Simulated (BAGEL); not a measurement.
# CH3Cu (SMILES [CH3][Cu]) at HF/def2-SVPD (density fitting with qzvpp-jkfit)

Aim: the vertical electron affinity of CH3Cu at HF/def2-SVPD (density fitting with qzvpp-jkfit), from 2 runs. 

The calculation is run with BAGEL 1.2.2.

12 further runs of the same task are left out: 8 that didn't finish, 4 set aside as unsound or not needed. Runs told in other sessions of the task aren't counted.

**1. The molecule**

The species is CH3Cu (5 atoms), meant as a singlet with charge 0. SMILES: `[CH3][Cu]`. The shape is that of a PBE0-D4/def2-TZVP optimisation.

Bond lengths: C1–Cu2 1.901 Å, C1–H3 1.091 Å, C1–H4 1.091 Å, C1–H5 1.091 Å. Angles: Cu2–C1–H3 108.7°, Cu2–C1–H4 108.7°, Cu2–C1–H5 108.7°, H3–C1–H4 110.2°, H3–C1–H5 110.2°, H4–C1–H5 110.2°.

**2. A single-point energy at HF/def2-SVPD (density fitting with qzvpp-jkfit)**

job.json

```json
{ "bagel": [

{
  "title": "molecule",
  "basis": "def2-svpd.json",
  "df_basis": "qzvpp-jkfit",
  "angstrom": true,
  "geometry": [
    { "atom": "C", "xyz": [      -0.150500,      -0.011200,      -0.063800 ] },
    { "atom": "Cu", "xyz": [       1.645400,      -0.050900,       0.557400 ] },
    { "atom": "H", "xyz": [      -0.698700,      -0.835400,       0.396000 ] },
    { "atom": "H", "xyz": [      -0.148200,      -0.119400,      -1.149800 ] },
    { "atom": "H", "xyz": [      -0.598100,       0.943200,       0.218900 ] }
  ]
},

{ "title": "hf" },

{ "title": "print", "file": "orbitals.molden", "orbitals": true }

]}
```

The basis set def2-SVPD is read from a file made from the Basis Set Exchange's data (not shown).

Run with:

```sh
$ BAGEL_NUM_THREADS=1 BAGEL job.json > job.out
```

Output:

```text
* using 1 threads per process

  ===============================================================
  ===============================================================

  *** Geometry ***

  { "atom" : "C", "xyz" : [     -0.284404,     -0.021165,     -0.120565 ] },
  { "atom" : "Cu", "xyz" : [      3.109355,     -0.096187,      1.053333 ] },
  { "atom" : "H", "xyz" : [     -1.320352,     -1.578677,      0.748332 ] },
  { "atom" : "H", "xyz" : [     -0.280057,     -0.225633,     -2.172807 ] },
  { "atom" : "H", "xyz" : [     -1.130245,      1.782390,      0.413661 ] },

  Number of auxiliary basis functions:      393

  Since a DF basis is specified, we compute 2- and 3-index integrals:
    o Being stored without compression. Storage requirement is 0.019 GB

  Number of basis functions:       78
  Number of electrons      :       38

    * METHOD: MOLECULE                             0.12

  *** RHF ***

  === Nuclear Repulsion ===
    76.6427784355

      * DIIS with orbital gradients will be used.

  === RHF iteration (def2-svpd.json) ===
      0      -1677.76249428          0.03184229           0.03
      1      -1676.74415180          0.06482882           0.03
      2      -1678.24298632          0.00427573           0.03
      3      -1678.24903301          0.00190148           0.03
      4      -1678.25020465          0.00046682           0.03
      5      -1678.25038404          0.00018837           0.03
      6      -1678.25042557          0.00008227           0.03
      7      -1678.25043958          0.00002853           0.03
      8      -1678.25044179          0.00001301           0.03
      9      -1678.25044220          0.00000831           0.03
     10      -1678.25044234          0.00000241           0.03
     11      -1678.25044235          0.00000093           0.03
     12      -1678.25044235          0.00000030           0.03
     13      -1678.25044235          0.00000010           0.03
     14      -1678.25044235          0.00000005           0.03
     15      -1678.25044235          0.00000001           0.03
    * SCF iteration converged.

    * Permanent dipole moment:
           (   -1.420357,     0.031380,    -0.491309) a.u.

    * METHOD: HF                                   0.53

    * METHOD: PRINT                                0.01

  ===============================================================
```

Run time: 0.78 s. Hardware: 1 thread of Arm Neoverse V2, shared host.

**3. The doublet anion at the same level**

calc.json

```json
{ "bagel": [

{
  "title": "molecule",
  "basis": "def2-svpd.json",
  "df_basis": "qzvpp-jkfit",
  "angstrom": true,
  "geometry": [
    { "atom": "C", "xyz": [   -0.150500,   -0.011200,   -0.063800 ] },
    { "atom": "Cu", "xyz": [    1.645400,   -0.050900,    0.557400 ] },
    { "atom": "H", "xyz": [   -0.698700,   -0.835400,    0.396000 ] },
    { "atom": "H", "xyz": [   -0.148200,   -0.119400,   -1.149800 ] },
    { "atom": "H", "xyz": [   -0.598100,    0.943200,    0.218900 ] }
  ]
},
{
  "title": "uhf",
  "charge": -1,
  "nopen": 1
},
{
  "title": "print",
  "file": "orbitals.molden",
  "orbitals": true
}

]}
```

The basis set def2-SVPD is read from a file made from the Basis Set Exchange's data (not shown).

Run with:

```sh
$ BAGEL_NUM_THREADS=1 BAGEL calc.json > calc.out
```

Output:

```text
* using 1 threads per process

  ===============================================================
  ===============================================================

  *** Geometry ***

  { "atom" : "C", "xyz" : [     -0.284404,     -0.021165,     -0.120565 ] },
  { "atom" : "Cu", "xyz" : [      3.109355,     -0.096187,      1.053333 ] },
  { "atom" : "H", "xyz" : [     -1.320352,     -1.578677,      0.748332 ] },
  { "atom" : "H", "xyz" : [     -0.280057,     -0.225633,     -2.172807 ] },
  { "atom" : "H", "xyz" : [     -1.130245,      1.782390,      0.413661 ] },

  Number of auxiliary basis functions:      393

  Since a DF basis is specified, we compute 2- and 3-index integrals:
    o Being stored without compression. Storage requirement is 0.019 GB

  Number of basis functions:       78
  Number of electrons      :       38

    * METHOD: MOLECULE                             0.12

  *** Open-shell HF ***

  === Nuclear Repulsion ===
    76.6427784355

      * DIIS with orbital gradients will be used.

  === UHF iteration (def2-svpd.json) ===
      0      -1677.58975943          0.07100565           0.05
      1      -1647.20093920          0.27466362           0.06
      2      -1661.38021096          0.24433528           0.06
      3      -1675.49149771          0.14156123           0.06
      4      -1677.52437449          0.06774707           0.06
      5      -1678.04428293          0.03699240           0.06
      6      -1678.11622060          0.02970255           0.06
      7      -1678.23839855          0.00448118           0.05
      8      -1678.24112403          0.00095613           0.05
      9      -1678.24198749          0.00037216           0.06
     10      -1678.24227998          0.00012749           0.06
     11      -1678.24232629          0.00003229           0.05
     12      -1678.24233035          0.00001975           0.06
     13      -1678.24233290          0.00001043           0.06
     14      -1678.24233333          0.00000622           0.05
     15      -1678.24233338          0.00000217           0.05
     16      -1678.24233339          0.00000064           0.05
     17      -1678.24233339          0.00000032           0.06
     18      -1678.24233339          0.00000024           0.06
     19      -1678.24233339          0.00000015           0.05
     20      -1678.24233339          0.00000007           0.05
     21      -1678.24233339          0.00000005           0.06
     22      -1678.24233339          0.00000003           0.05
     23      -1678.24233339          0.00000001           0.06
     24      -1678.24233339          0.00000001           0.06
    * SCF iteration converged.

    * S^2 (UHF) is 0.7564

    * Permanent dipole moment:
           (    1.102234,    -0.024377,     0.381280) a.u.

    * METHOD: UHF                                  1.49

    * METHOD: PRINT                                0.01

  ===============================================================
```

Wall time 1.8 s (1 thread of Arm Neoverse V2, shared host).

**4. What came out**

At HF/def2-SVPD (density fitting with qzvpp-jkfit):

| quantity | value |
| --- | --- |
| singlet CH3Cu: total energy | -1678.25044 Eh |
| singlet CH3Cu: dipole moment | 3.82 D |
| singlet CH3Cu: HOMO energy | -8.26 eV |
| singlet CH3Cu: LUMO energy | 0.45 eV |
| singlet CH3Cu: HOMO–LUMO gap | 8.71 eV |
| doublet anion: total energy | -1678.24233 Eh |
| doublet anion: ⟨S²⟩ | 0.756 |
| vertical electron affinity (to the doublet anion) | -0.221 eV |

In words: The anion lies 0.22 eV (21.3 kJ/mol) above the neutral: the electron isn't bound at this level, and such a value depends on the basis. Hartree–Fock misses the correlation that binds many anions.
